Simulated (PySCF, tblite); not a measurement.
# C₆H₁₂BNO: geometry, infrared bands and NMR shifts

Aim: predict the infrared bands and NMR shifts of C₆H₁₂BNO (`CC(=O)[C@]1([BH2-][NH3+])C=CC1`).

The runs use tblite 0.8.0 and PySCF 2.14.0, with density-fitted response routines of our own; the level of theory stands in each step. All values are computed, except where a source is named. Atoms are numbered from 0 throughout.

## 1. The starting structure

21 atoms, charge 0, multiplicity 1; geometry from: force field or distance geometry start.

Bonds of the start (Å): C0–C1 1.52, C1–O2 1.21, C1–C3 1.52, C3–B4 1.65, B4–N5 1.54, C3–C6 1.50, C6–C7 1.40, C7–C8 1.50, C8–C3 1.44, C0–H9 1.11, C0–H10 1.10, C0–H11 1.10, B4–H12 1.20, B4–H13 1.19, N5–H14 1.05, N5–H15 1.04, N5–H16 1.04, C6–H17 1.09, C7–H18 1.08, C8–H19 1.11, C8–H20 1.12.

## 2. Relaxing the molecule with GFN2-xTB

Job settings and geometry (Å):

```
{"job": {"kind": "relax", "xc": "GFN2-xTB", "basis": "xTB"}, "charge": 0, "multiplicity": 1}
C      1.931900    -0.972400    -1.036000
C      0.479900    -0.546000    -1.144200
O     -0.194900    -1.023500    -2.025600
C     -0.129900     0.399400    -0.120000
B     -0.361200    -0.311300     1.349800
N     -1.220200    -1.584100     1.219100
C     -1.374300     1.072400    -0.615300
C     -0.745800     2.320500    -0.554700
C      0.515900     1.687700    -0.061500
H      1.978000    -2.073500    -0.918000
H      2.414100    -0.498300    -0.162100
H      2.459100    -0.670000    -1.955000
H     -0.906900     0.457300     2.092200
H      0.702000    -0.590000     1.815400
H     -1.437100    -1.930800     2.181400
H     -2.113000    -1.371300     0.738000
H     -0.687900    -2.316800     0.703200
H     -2.365600     0.722300    -0.897400
H     -1.060000     3.333500    -0.781400
H      1.341800     1.843300    -0.787800
H      0.765100     2.068600     0.959400
```

The run is started by

```console
$ OMP_NUM_THREADS=1 python probes_run.py task.json out
```

This one command runs all jobs of the session in turn.

What it wrote:

```text
step      E/eV     max force
  0    -737.49448    4.343
  1    -737.92027    2.171
  2    -737.99178    0.904
  3    -738.02860    0.445
  4    -738.05801    0.376
  5    -738.07117    0.356
  6    -738.08220    0.301
  7    -738.08972    0.264
  8    -738.09788    0.200
  9    -738.10559    0.198
 10    -738.11269    0.200
 11    -738.12011    0.215
 12    -738.12639    0.206
 13    -738.13243    0.204
 14    -738.13929    0.215
 15    -738.14828    0.232
 16    -738.16001    0.325
 17    -738.17313    0.333
 18    -738.18561    0.274
 19    -738.19669    0.252
 20    -738.20744    0.247
 21    -738.21805    0.275
 22    -738.22669    0.373
 23    -738.23204    0.434
 24    -738.23847    0.177
 25    -738.24392    0.141
 26    -738.24999    0.179
 27    -738.25619    0.180
 28    -738.26028    0.145
 29    -738.26310    0.124
 30    -738.26570    0.131
 31    -738.26864    0.156
 32    -738.27234    0.210
 33    -738.27672    0.209
 34    -738.28162    0.176
 35    -738.28713    0.274
 36    -738.29376    0.335
 37    -738.30201    0.311
 38    -738.31169    0.214
 39    -738.32257    0.254
 40    -738.33471    0.252
 41    -738.34286    0.612
 42    -738.35660    0.484
 43    -738.36808    0.285
 44    -738.38129    0.238
 45    -738.39002    0.225
 46    -738.39843    0.180
 47    -738.40343    0.144
 48    -738.40708    0.150
 49    -738.41097    0.142
 50    -738.41534    0.151
 51    -738.41959    0.151
 52    -738.42302    0.131
 53    -738.42603    0.161
 54    -738.42902    0.168
 55    -738.43194    0.138
 56    -738.43425    0.124
 57    -738.43624    0.121
 58    -738.43829    0.147
 59    -738.44029    0.132
 60    -738.44171    0.080
 61    -738.44261    0.060
 62    -738.44337    0.059
 63    -738.44422    0.075
 64    -738.44514    0.070
 65    -738.44601    0.067
 66    -738.44668    0.054
 67    -738.44711    0.050
 68    -738.44741    0.042
 69    -738.44768    0.038
 70    -738.44797    0.047
 71    -738.44825    0.037
 72    -738.44849    0.028
 73    -738.44867    0.034
 74    -738.44881    0.029
 75    -738.44896    0.030
 76    -738.44912    0.025
 77    -738.44926    0.029
 78    -738.44938    0.031
 79    -738.44950    0.026
 80    -738.44963    0.033
 81    -738.44976    0.030
 82    -738.44986    0.027
 83    -738.44995    0.022
 84    -738.45003    0.021
 85    -738.45013    0.022
 86    -738.45024    0.025
 87    -738.45034    0.021
 88    -738.45042    0.017
 89    -738.45048    0.016
 90    -738.45054    0.018
 91    -738.45060    0.019
 92    -738.45065    0.015
 93    -738.45070    0.014
 94    -738.45074    0.012
 95    -738.45077    0.012
 96    -738.45080    0.010
 97    -738.45083    0.010
```

Step by step: (not every step is listed)

| step | energy from step 0 (eV) | largest force (eV/Å) |
| --- | --- | --- |
| 0 | 0.0000 | 4.3427 |
| 1 | -0.4258 | 2.1706 |
| 2 | -0.4973 | 0.9040 |
| 3 | -0.5341 | 0.4449 |
| 4 | -0.5635 | 0.3762 |
| 5 | -0.5767 | 0.3560 |
| 6 | -0.5877 | 0.3008 |
| 7 | -0.5952 | 0.2638 |
| 8 | -0.6034 | 0.1997 |
| 16 | -0.6655 | 0.3252 |
| 24 | -0.7440 | 0.1774 |
| 32 | -0.7779 | 0.2097 |
| 40 | -0.8402 | 0.2521 |
| 48 | -0.9126 | 0.1499 |
| 56 | -0.9398 | 0.1241 |
| 64 | -0.9507 | 0.0705 |
| 72 | -0.9540 | 0.0277 |
| 80 | -0.9552 | 0.0325 |
| 88 | -0.9559 | 0.0171 |
| 92 | -0.9562 | 0.0148 |
| 93 | -0.9562 | 0.0136 |
| 94 | -0.9563 | 0.0118 |
| 95 | -0.9563 | 0.0121 |
| 96 | -0.9563 | 0.0101 |
| 97 | -0.9564 | 0.0096 |

Close pairs (by a distance rule), those that changed most:

| bond | before (Å) | after (Å) | change (Å) |
| --- | --- | --- | --- |
| C3–C8 | 1.442 | 1.552 | +0.110 |
| B4–N5 | 1.541 | 1.613 | +0.072 |
| C6–C7 | 1.399 | 1.329 | -0.070 |
| C1–C3 | 1.521 | 1.467 | -0.054 |
| C3–B4 | 1.649 | 1.683 | +0.034 |
| N5–H14 | 1.046 | 1.013 | -0.033 |
| C8–H20 | 1.118 | 1.089 | -0.029 |
| C1–O2 | 1.208 | 1.234 | +0.025 |

The final coordinates are the input of the step that follows.

## 3. Infrared spectrum with GFN2-xTB

Job settings and geometry (Å):

```
{"job": {"kind": "ir", "xc": "GFN2-xTB", "basis": "xTB"}, "charge": 0, "multiplicity": 1}
C      2.000901    -0.784353    -1.097260
C      0.522876    -0.802526    -0.815945
O     -0.162532    -1.778086    -1.133403
C     -0.054434     0.316468    -0.062707
B     -0.355391    -0.334819     1.459749
N     -1.462642    -1.463479     1.139866
C     -1.268803     0.996756    -0.642529
C     -0.707071     2.201154    -0.648179
C      0.607480     1.720088    -0.098286
H      2.350840    -1.791426    -1.313365
H      2.537096    -0.371088    -0.247697
H      2.191289    -0.157564    -1.967675
H     -0.830582     0.485992     2.172657
H      0.604437    -0.873432     1.910967
H     -1.471983    -2.210112     1.824489
H     -2.385789    -1.050985     1.065972
H     -1.176618    -1.833688     0.203703
H     -2.231744     0.616749    -0.937177
H     -1.043183     3.185708    -0.920001
H      1.452901     1.830445    -0.774211
H      0.874031     2.115142     0.880560
```

What it wrote:

```text
mode    cm-1     km/mol
  1      92.4      9.83
  2     121.9     20.01
  3     160.7      1.20
  4     177.4      2.05
  5     212.4      6.98
  6     236.9      5.64
  7     262.4     26.00
  8     327.2      2.51
  9     364.5     23.39
 10     393.4     11.04
 11     458.4      5.74
 12     519.0      4.89
 13     572.7     11.68
 14     623.7      4.14
 15     708.6     10.21
 16     736.0     33.41
 17     755.5     36.34
 18     792.8      4.96
 19     820.9      2.49
 20     853.9     42.87
 21     880.6     15.95
 22     900.5      2.16
 23     974.7     33.77
 24     977.1      2.09
 25    1006.1     23.01
 26    1010.0     65.34
 27    1021.6     18.61
 28    1048.3     15.62
 29    1062.6    134.99
 30    1080.7     14.59
 31    1107.2     62.14
 32    1158.9     67.03
 33    1196.5     24.12
 34    1234.0     57.88
 35    1246.6     16.85
 36    1315.4    335.80
 37    1324.3    151.99
 38    1364.2     27.02
 39    1450.1      2.41
 40    1456.4     15.96
 41    1465.7     12.39
 42    1469.2     43.53
 43    1485.0     45.63
 44    1633.4    375.54
 45    1654.4     26.87
 46    2477.4    199.28
 47    2498.1    201.10
 48    2866.5    480.22
 49    2991.2     38.34
 50    3006.6     40.95
 51    3010.2     17.79
 52    3037.6     15.20
 53    3049.2     15.39
 54    3090.5     53.99
 55    3114.6     92.50
 56    3436.9      7.71
 57    3451.7      9.83
```

Which atoms move in the most intense modes:

| cm⁻¹ | km/mol | atoms |
| --- | --- | --- |
| 1063 | 135.0 | H13 26 %, H12 23 %, B4 12 %, C3 12 % |
| 1315 | 335.8 | H16 40 %, H15 13 %, H14 13 %, C3 12 % |
| 1324 | 152.0 | C3 40 %, C1 22 %, H16 12 % |
| 1633 | 375.5 | C1 58 %, O2 31 % |
| 2477 | 199.3 | H13 92 % |
| 2498 | 201.1 | H12 92 % |
| 2866 | 480.2 | H16 93 % |
| 3115 | 92.5 | H18 73 %, H17 18 % |

## 4. Nuclear shieldings: PBE0/pcSseg-1

Settings changed since step 3:

```diff
@@ -1,2 +1,2 @@
-{"job": {"kind": "ir", "xc": "GFN2-xTB", "basis": "xTB"}, "charge": 0, "multiplicity": 1}
+{"job": {"kind": "nmr", "xc": "PBE0", "basis": "pcSseg-1"}, "charge": 0, "multiplicity": 1}
 C      2.000901    -0.784353    -1.097260
```

Level: GIAO PBE0/pcSseg-1 NMR shielding, non-relativistic, gas phase.

What it wrote:

```text
coarse grid: 17192 points
cycle   1  E = -389.9425696435  dE =  1.360e+00  |g| = 8.141e-01  |ddm| = 4.099e+00
cycle   2  E = -389.7077466686  dE =  2.348e-01  |g| = 1.402e+00  |ddm| = 2.143e+00
cycle   3  E = -390.0748588484  dE = -3.671e-01  |g| = 2.360e-01  |ddm| = 1.582e+00
cycle   4  E = -390.0873779593  dE = -1.252e-02  |g| = 5.871e-02  |ddm| = 2.919e-01
cycle   5  E = -390.0880932726  dE = -7.153e-04  |g| = 1.897e-02  |ddm| = 7.319e-02
cycle   6  E = -390.0881730398  dE = -7.977e-05  |g| = 4.972e-03  |ddm| = 2.014e-02
cycle   7  E = -390.0881778711  dE = -4.831e-06  |g| = 2.024e-03  |ddm| = 5.542e-03
final grid: 165120 points
cycle   8  E = -390.1467759556  dE = -6.011e-05  |g| = 1.542e-02  |ddm| = 5.314e-02
cycle   9  E = -390.1466730133  dE =  1.029e-04  |g| = 2.780e-02  |ddm| = 3.607e-02
cycle  10  E = -390.1468243127  dE = -1.513e-04  |g| = 3.250e-03  |ddm| = 2.524e-02
cycle  11  E = -390.1468264375  dE = -2.125e-06  |g| = 3.398e-04  |ddm| = 2.785e-03
cycle  12  E = -390.1468264550  dE = -1.747e-08  |g| = 2.021e-04  |ddm| = 5.487e-04
cycle  13  E = -390.1468264641  dE = -9.189e-09  |g| = 6.934e-05  |ddm| = 2.442e-04
cycle  14  E = -390.1468264652  dE = -1.096e-09  |g| = 2.028e-05  |ddm| = 7.326e-05
cycle  15  E = -390.1468264653  dE = -1.002e-10  |g| = 3.064e-06  |ddm| = 2.013e-05
converged SCF energy = -390.1468264653

GIAO shielding tensors (ppm)
atom      isotropic    diamagn.    paramagn.     s11        s22        s33       span
  0 C      156.089     252.540     -96.451    138.150    144.783    185.334     47.184
  1 C      -40.455     250.617    -291.072   -134.546    -88.048    101.230    235.776
  2 O     -210.451     403.199    -613.649   -668.665   -291.334    328.648    997.313
  3 C      120.200     254.223    -134.023     90.681    129.727    140.190     49.509
  4 B      119.284     187.520     -68.236    109.890    117.658    130.304     20.414
  5 N      231.035     318.381     -87.346    217.729    233.068    242.309     24.580
  6 C       38.377     254.282    -215.906    -68.631     42.171    141.590    210.221
  7 C       47.483     257.883    -210.399    -64.591     49.911    157.129    221.720
  8 C      145.545     249.476    -103.931    134.477    145.217    156.940     22.464
  9 H       29.762      29.246       0.516     26.161     27.926     35.197      9.036
 10 H       29.050      31.409      -2.359     25.767     29.799     31.585      5.819
 11 H       29.327      29.867      -0.541     25.551     28.878     33.551      8.001
 12 H       29.718      31.480      -1.762     26.040     30.581     32.531      6.491
 13 H       29.872      31.322      -1.450     26.468     30.711     32.437      5.968
 14 H       29.529      28.383       1.146     22.637     25.050     40.899     18.261
 15 H       29.310      30.686      -1.376     23.011     25.941     38.979     15.967
 16 H       22.888      30.941      -8.052     11.878     18.783     38.005     26.127
 17 H       25.245      33.732      -8.487     24.255     24.602     26.878      2.623
 18 H       25.446      32.434      -6.989     23.983     24.913     27.440      3.457
 19 H       28.826      31.955      -3.129     25.434     28.459     32.585      7.151
 20 H       28.969      30.921      -1.952     25.894     27.881     33.131      7.237
```

It took 2.7 min on 1 thread of Intel Xeon at 2.50GHz, shared host; peak memory 0.96 GiB.

The references, computed at this level on geometries of the same kind, shield at (ppm): 1H TMS 31.72, 13C TMS 186.9, 15N NH3 267.7, 17O H2O 336.1, 11B BF3·OEt2 100.1. Their shielding less the atom's gives the shift. The references are single molecules in the gas phase, so shifts against H2O, NH3, PH3, H3PO4 or CFCl3 are not on the usual liquid scales and can be off by tens of ppm. Atoms listed in one row are averaged.

| atoms | environment | σ (ppm) | δ (ppm) | δ scaled to CDCl3 |
| --- | --- | --- | --- | --- |
| C1 | ketone carbonyl carbon | -40.5 | 227.4 | 220.0 |
| C6 | alkene CH | 38.4 | 148.5 | 143.1 |
| C7 | alkene CH | 47.5 | 139.4 | 134.2 |
| C3 | fully substituted sp3 carbon bonded to B, α to a carbonyl | 120.2 | 66.7 | 63.2 |
| C8 | allylic sp3 CH2 | 145.5 | 41.4 | 38.5 |
| C0 | methyl carbon α to a carbonyl | 156.1 | 30.8 | 28.2 |
| H17 | hydrogen on an alkene CH | 25.24 | 6.47 | 6.21 |
| H18 | hydrogen on an alkene CH | 25.45 | 6.27 | 6.02 |
| H14, H15, H16 | hydrogen on a donor nitrogen of a Lewis adduct | 27.24 | 4.47 | – |
| H19 | hydrogen on an allylic sp3 CH2 | 28.83 | 2.89 | 2.83 |
| H20 | hydrogen on an allylic sp3 CH2 | 28.97 | 2.75 | 2.70 |
| H9, H10, H11 | hydrogen on a methyl carbon α to a carbonyl | 29.38 | 2.34 | 2.31 |
| H12 | hydrogen on a boron bonded to C, N | 29.72 | 2.00 | – |
| H13 | hydrogen on a boron bonded to C, N | 29.87 | 1.85 | – |
| O2 | ketone oxygen | -210.5 | 546.5 | – |
| B4 | boron bonded to C, N, 2 H | 119.3 | -19.2 | – |
| N5 | donor nitrogen of a Lewis adduct | 231.0 | 36.7 | – |

The scaled column applies a straight-line fit of computed shieldings to shifts measured in CDCl3 (root-mean-square error 0.16 ppm for H, 1.9 ppm for C).

The run also stored atomic charges by several schemes (e):

| atoms | Mulliken | IAO | Hirshfeld | ESP fit |
| --- | --- | --- | --- | --- |
| C0 | -0.24 | -0.47 | -0.12 | -0.58 |
| C1 | 0.32 | 0.41 | 0.17 | 0.76 |
| O2 | -0.47 | -0.48 | -0.24 | -0.61 |
| C3 | -0.66 | -0.12 | -0.06 | -0.05 |
| B4 | 0.14 | -0.21 | -0.03 | 0.25 |
| N5 | -0.35 | -0.44 | -0.10 | -0.68 |
| C6 | -0.01 | -0.16 | -0.06 | -0.45 |
| C7 | -0.15 | -0.16 | -0.06 | -0.02 |
| C8 | -0.02 | -0.26 | -0.07 | -0.21 |

Mayer bond orders: C0–C1 1.05, C1–O2 1.78, C1–C3 0.96, C3–B4 0.70, B4–N5 0.67, C3–C6 1.01, C6–C7 1.81, C7–C8 1.05, C8–C3 1.04.

Ring of atoms C3, C6, C7, C8: NICS(0) -0.8, NICS(1) -2.3, NICS(1)zz 0.5 ppm (means of both faces).

## 5. Summary of results

| quantity | value |
| --- | --- |
| strongest single infrared mode (GFN2-xTB) | 2866 cm⁻¹, 480 km/mol |
| zero-point energy (GFN2-xTB) | 108.3 kcal/mol |
| 13C shifts against TMS (PBE0/pcSseg-1) | 227.4, 148.5, 139.4, 66.7, 41.4, 30.8 ppm |
| 1H shifts against TMS (PBE0/pcSseg-1, means over atoms taken as alike) | 6.47, 6.27, 4.47, 2.89, 2.75, 2.34, 2.00, 1.85 ppm |
| 17O shifts against H2O (PBE0/pcSseg-1) | 546.5 ppm |
| 11B shifts against BF3·OEt2 (PBE0/pcSseg-1) | -19.2 ppm |
| 15N shifts against NH3 (PBE0/pcSseg-1) | 36.7 ppm |

**Reading.** Relaxing lowered the energy by 0.956 eV in 97 steps; the close pair that moved most is C3–C8, from 1.442 to 1.552 Å. No mode is imaginary among the 57: a minimum at this level. The strongest single mode, at 2866 cm⁻¹, moves mainly H16. GFN2-xTB is a fitted tight-binding method: band positions and strengths are rough. Its intensities can rank the bands wrongly. The most deshielded carbon is C1 (ketone carbonyl carbon), at 227.4 ppm: the double bond to the heteroatom, with no lone-pair donor beside it, deshields it most. At PBE0/pcSseg-1: The widest tensor belongs to O2: span 997 ppm, with a paramagnetic part of -614 ppm.
